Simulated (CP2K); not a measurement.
**Si3H7OF (SMILES O[Si](F)([SiH3])[SiH3]): GFN1-xTB**

Aim: the energy change on altering one bond length of Si3H7OF at GFN1-xTB, from 2 runs. 

Program for the calculation: CP2K 2026.2.

3 further runs of the same task are left out: 1 that didn't finish, 2 set aside as unsound or not needed.

## Step 1: Starting point

Si3H7OF has 12 atoms, charge 0, and is taken as a singlet. As SMILES, `O[Si](F)([SiH3])[SiH3]`. Geometry: a rough force-field guess. This is one conformer, not always the lowest.

Bond lengths: O1–Si2 1.620 Å, Si2–F3 1.575 Å, Si2–Si4 2.243 Å, Si2–Si5 2.336 Å, O1–H6 1.035 Å, Si4–H7 1.492 Å, Si4–H8 1.515 Å, Si4–H9 1.561 Å, Si5–H10 1.484 Å, Si5–H11 1.480 Å, Si5–H12 1.458 Å. Some angles: O1–Si2–F3 106.3°, O1–Si2–Si4 114.2°, O1–Si2–Si5 111.7°, F3–Si2–Si4 110.0°, F3–Si2–Si5 111.4°, Si4–Si2–Si5 103.4°, Si2–O1–H6 118.4°, Si2–Si4–H7 113.9°, Si2–Si4–H8 109.3°, Si2–Si4–H9 112.7°.

## Step 2: Energy and gradient at GFN1-xTB

File job.inp:

```
&FORCE_EVAL
  METHOD Quickstep
  &DFT
    &QS
      METHOD XTB
      EPS_DEFAULT 1.0E-10
      &XTB
        GFN_TYPE TBLITE
        &TBLITE
          METHOD GFN1
        &END
        CHECK_ATOMIC_CHARGES F
      &END
    &END
    &POISSON
      PERIODIC NONE
      POISSON_SOLVER ANALYTIC
    &END
    &SCF
      SCF_GUESS ATOMIC
      EPS_SCF 1.0E-07
      MAX_SCF 150
      ADDED_MOS 4
      &DIAGONALIZATION
        ALGORITHM STANDARD
      &END
      &MIXING
        METHOD DIRECT_P_MIXING
        ALPHA 0.4
      &END
    &END
    &PRINT
      &MOMENTS
        PERIODIC F
        REFERENCE COM
        MAX_MOMENT 1
      &END
      &MO ON
        ENERGIES T
        OCCUPATION_NUMBERS T
        NDIGITS 6
        &EACH
          QS_SCF 0
        &END
        ADD_LAST NUMERIC
      &END
      &HIRSHFELD OFF
      &END
    &END
  &END
  &SUBSYS
    &CELL
      ABC 15 14.6 14.7
      PERIODIC NONE
    &END
    &COORD
      O      0.365800     2.046500     0.679600
      Si     0.473500     0.430000     0.659500
      F      1.436500     0.037000     1.842400
      Si    -1.493200    -0.624300     0.887300
      Si     1.274600    -0.358200    -1.388600
      H     -0.258300     2.506400    -0.005800
      H     -1.393000    -2.111600     0.824900
      H     -2.428700    -0.185500    -0.220600
      H     -2.224100    -0.257100     2.216900
      H      2.617600     0.211400    -1.659300
      H      1.342800    -1.836300    -1.366000
      H      0.363600     0.086400    -2.436400
    &END
    &TOPOLOGY
      &CENTER_COORDINATES
      &END
    &END
  &END
  &PRINT
    &FORCES ON
    &END
  &END
&END
&GLOBAL
  PROJECT job
  RUN_TYPE ENERGY_FORCE
  PRINT_LEVEL MEDIUM
&END
```

Started as:

```
OMP_NUM_THREADS=1 cp2k.psmp -i job.inp > job.out 2>&1
```

The program printed, cut to the lines that bear on the results:

```text
CP2K| version string:                                       CP2K version 2026.2
[...]
 GLOBAL| Method name                                                        CP2K
[...]
 GLOBAL| Run type                                                   ENERGY_FORCE
[...]
                             - Atoms:                                         12
[...]
                             - Spherical basis functions:                     49
[...]
 Number of electrons:                                                         32
[...]
  *** SCF run converged in    15 steps ***
[...]
  Fermi energy:                                                -0.30227974768625
[...]
 TB_DIPOLE| Moment [Debye]         -1.25115688       0.94008832      -1.79111917
 TB_DIPOLE| Derivative [a.u.]       0.00000000       0.00000000       0.00000000
[...]
 ENERGY| Total FORCE_EVAL ( QS ) energy [hartree]            -19.293946590201752
 FORCES| Atomic forces [hartree/bohr]
 FORCES|   Atom     x               y               z               |f|
 FORCES|      1 -4.07416036E-02  3.40603895E-02 -4.29920115E-02   6.83249695E-02
 FORCES|      2  1.84993972E-02 -3.93801210E-03 -9.07305655E-03   2.09775116E-02
 FORCES|      3  1.01034342E-02 -3.02864307E-04  1.13256546E-02   1.51803017E-02
 FORCES|      4 -4.01236792E-02 -5.46042993E-03  1.97113737E-02   4.50362541E-02
 FORCES|      5  1.14542628E-02  2.90158284E-03  8.90245055E-03   1.47943552E-02
 FORCES|      6  3.64994967E-02 -1.46702134E-02  4.11975081E-02   5.69619443E-02
 FORCES|      7 -5.34353294E-03  9.53382062E-03  3.59395875E-04   1.09350924E-02
 FORCES|      8  5.33422479E-03 -7.81517929E-03  1.13495365E-02   1.47764326E-02
 FORCES|      9  5.46599519E-03 -1.01400809E-02 -2.17364171E-02   2.46002068E-02
 FORCES|     10 -4.85554251E-03 -7.05471436E-03 -6.93887624E-03   1.10223995E-02
 FORCES|     11  1.41706873E-03  6.33285178E-03 -6.89518395E-03   9.46871993E-03
 FORCES|     12  2.29047869E-03 -3.44715040E-03 -5.21037394E-03   6.65410664E-03
 FORCES| Sum     3.85975973E-17  1.90819582E-17  2.15105711E-16
[...]
```

Wall time 0.9 s (1 thread of Intel Xeon 6975P-C (Granite Rapids), shared host); peak memory 0.19 GiB.

## Step 3: The distorted shape

File run.inp:

```
&GLOBAL
  PROJECT run
  RUN_TYPE ENERGY_FORCE
  PRINT_LEVEL MEDIUM
&END GLOBAL

&FORCE_EVAL
  METHOD QUICKSTEP
  &DFT
    ! Quickstep
    &QS
      METHOD XTB
      EPS_DEFAULT 1.0E-10
      &XTB
        GFN_TYPE TBLITE
        &TBLITE
          METHOD GFN1
        &END TBLITE
        CHECK_ATOMIC_CHARGES F
      &END XTB
    &END QS
    &POISSON
      PERIODIC NONE
      POISSON_SOLVER ANALYTIC
    &END POISSON
    &SCF
      SCF_GUESS ATOMIC
      EPS_SCF 1.0E-07
      MAX_SCF 150
      ADDED_MOS 4
      &DIAGONALIZATION
        ALGORITHM STANDARD
      &END DIAGONALIZATION
      &MIXING
        METHOD DIRECT_P_MIXING
        ALPHA 0.4
      &END MIXING
    &END SCF
    &PRINT
      &MOMENTS
        PERIODIC F
        REFERENCE COM
        MAX_MOMENT 1
      &END MOMENTS
      &MO ON
        ENERGIES T
        OCCUPATION_NUMBERS T
        NDIGITS 6
        &EACH
          QS_SCF 0
        &END EACH
        ADD_LAST NUMERIC
      &END MO
      &HIRSHFELD OFF
      &END HIRSHFELD
    &END PRINT
  &END DFT
  &SUBSYS
    ! vacuum box
    &CELL
      ABC 15.1 14.6 14.9
      PERIODIC NONE
    &END CELL
    &COORD
      O      0.285689     2.125321     0.884412
      Si     0.393389     0.508821     0.864312
      F      1.356389     0.115821     2.047212
      Si    -1.573311    -0.545479     1.092112
      Si     1.274600    -0.358200    -1.388600
      H     -0.338411     2.585221     0.199012
      H     -1.473111    -2.032779     1.029712
      H     -2.508811    -0.106679    -0.015788
      H     -2.304211    -0.178279     2.421712
      H      2.617600     0.211400    -1.659300
      H      1.342800    -1.836300    -1.366000
      H      0.363600     0.086400    -2.436400
    &END COORD
    &TOPOLOGY
      &CENTER_COORDINATES
      &END CENTER_COORDINATES
    &END TOPOLOGY
  &END SUBSYS
  ! extra output
  &PRINT
    &FORCES ON
    &END FORCES
  &END PRINT
&END FORCE_EVAL
```

Started as:

```
OMP_NUM_THREADS=1 cp2k.psmp run.inp > run.out
```

The program printed, cut to the lines that bear on the results:

```text
CP2K| version string:                                       CP2K version 2026.2
[...]
 GLOBAL| Method name                                                        CP2K
[...]
 GLOBAL| Run type                                                   ENERGY_FORCE
[...]
                             - Atoms:                                         12
[...]
                             - Spherical basis functions:                     49
[...]
 Number of electrons:                                                         32
[...]
  *** SCF run converged in    15 steps ***
[...]
  Fermi energy:                                                -0.29714646582045
[...]
 TB_DIPOLE| Moment [Debye]         -1.26973492       0.95950674      -1.71739633
 TB_DIPOLE| Derivative [a.u.]       0.00000000       0.00000000       0.00000000
[...]
 ENERGY| Total FORCE_EVAL ( QS ) energy [hartree]            -19.290377471103309
 FORCES| Atomic forces [hartree/bohr]
 FORCES|   Atom     x               y               z               |f|
 FORCES|      1 -3.96937000E-02  3.16757268E-02 -4.42003668E-02   6.73246903E-02
 FORCES|      2  2.87751812E-02 -1.33162173E-02 -3.48306471E-02   4.71010262E-02
 FORCES|      3  9.83856904E-03 -2.24258378E-04  8.66573080E-03   1.31126894E-02
 FORCES|      4 -3.89899357E-02 -5.67848460E-03  1.82457506E-02   4.34208209E-02
 FORCES|      5 -5.38866582E-04  1.26906710E-02  3.52360180E-02   3.74555800E-02
 FORCES|      6  3.65605515E-02 -1.49389450E-02  4.11160019E-02   5.70120304E-02
 FORCES|      7 -5.01802737E-03  9.71491197E-03  2.83412029E-04   1.09380270E-02
 FORCES|      8  5.67190900E-03 -7.69608474E-03  1.13343712E-02   1.48279548E-02
 FORCES|      9  6.04544311E-03 -9.85278642E-03 -2.17715995E-02   2.46500980E-02
 FORCES|     10 -5.62233017E-03 -6.34147976E-03 -4.73206140E-03   9.70656310E-03
 FORCES|     11  1.11029353E-03  6.77486540E-03 -5.34330294E-03   8.69956547E-03
 FORCES|     12  1.86091235E-03 -2.80791906E-03 -4.00330671E-03   5.23200429E-03
 FORCES| Sum     3.18755439E-16 -9.10729825E-18  9.19403442E-17
[...]
```

Run time: 0.91 s. Hardware: 1 thread of Intel Xeon 6975P-C (Granite Rapids), shared host; peak memory 0.19 GiB.

## Step 4: Results

At GFN1-xTB:

| quantity | value |
| --- | --- |
| first shape: total energy | -19.29395 Eh |
| first shape: dipole moment (from atomic charges alone) | 2.38 D |
| first shape: HOMO energy | -10.45 eV |
| first shape: LUMO energy | -7.35 eV |
| first shape: HOMO–LUMO gap | 3.10 eV |
| first shape: largest force on an atom | 3.513 eV/Å |
| distorted shape: total energy | -19.29038 Eh |
| distorted shape: dipole moment (from atomic charges alone) | 2.34 D |
| distorted shape: HOMO energy | -10.37 eV |
| distorted shape: LUMO energy | -7.21 eV |
| distorted shape: HOMO–LUMO gap | 3.17 eV |
| distorted shape: largest force on an atom | 3.462 eV/Å |
| energy change with the Si2–Si5 bond stretched from 2.336 to 2.570 Å | 0.097 eV |

**Reading.** With the Si2–Si5 bond stretched from 2.336 to 2.570 Å the energy rises by 0.10 eV (2.2 kcal/mol). The first shape isn't relaxed at this level, so the change isn't measured from a minimum. The largest force (first shape) is 3.51 eV/Å: the shape isn't a stationary point for this species at this level. The dipole (first shape) comes from point charges on the atoms alone, without atomic dipoles, so it is partial. The dipole (distorted shape) comes from point charges on the atoms alone, without atomic dipoles, so it is partial.
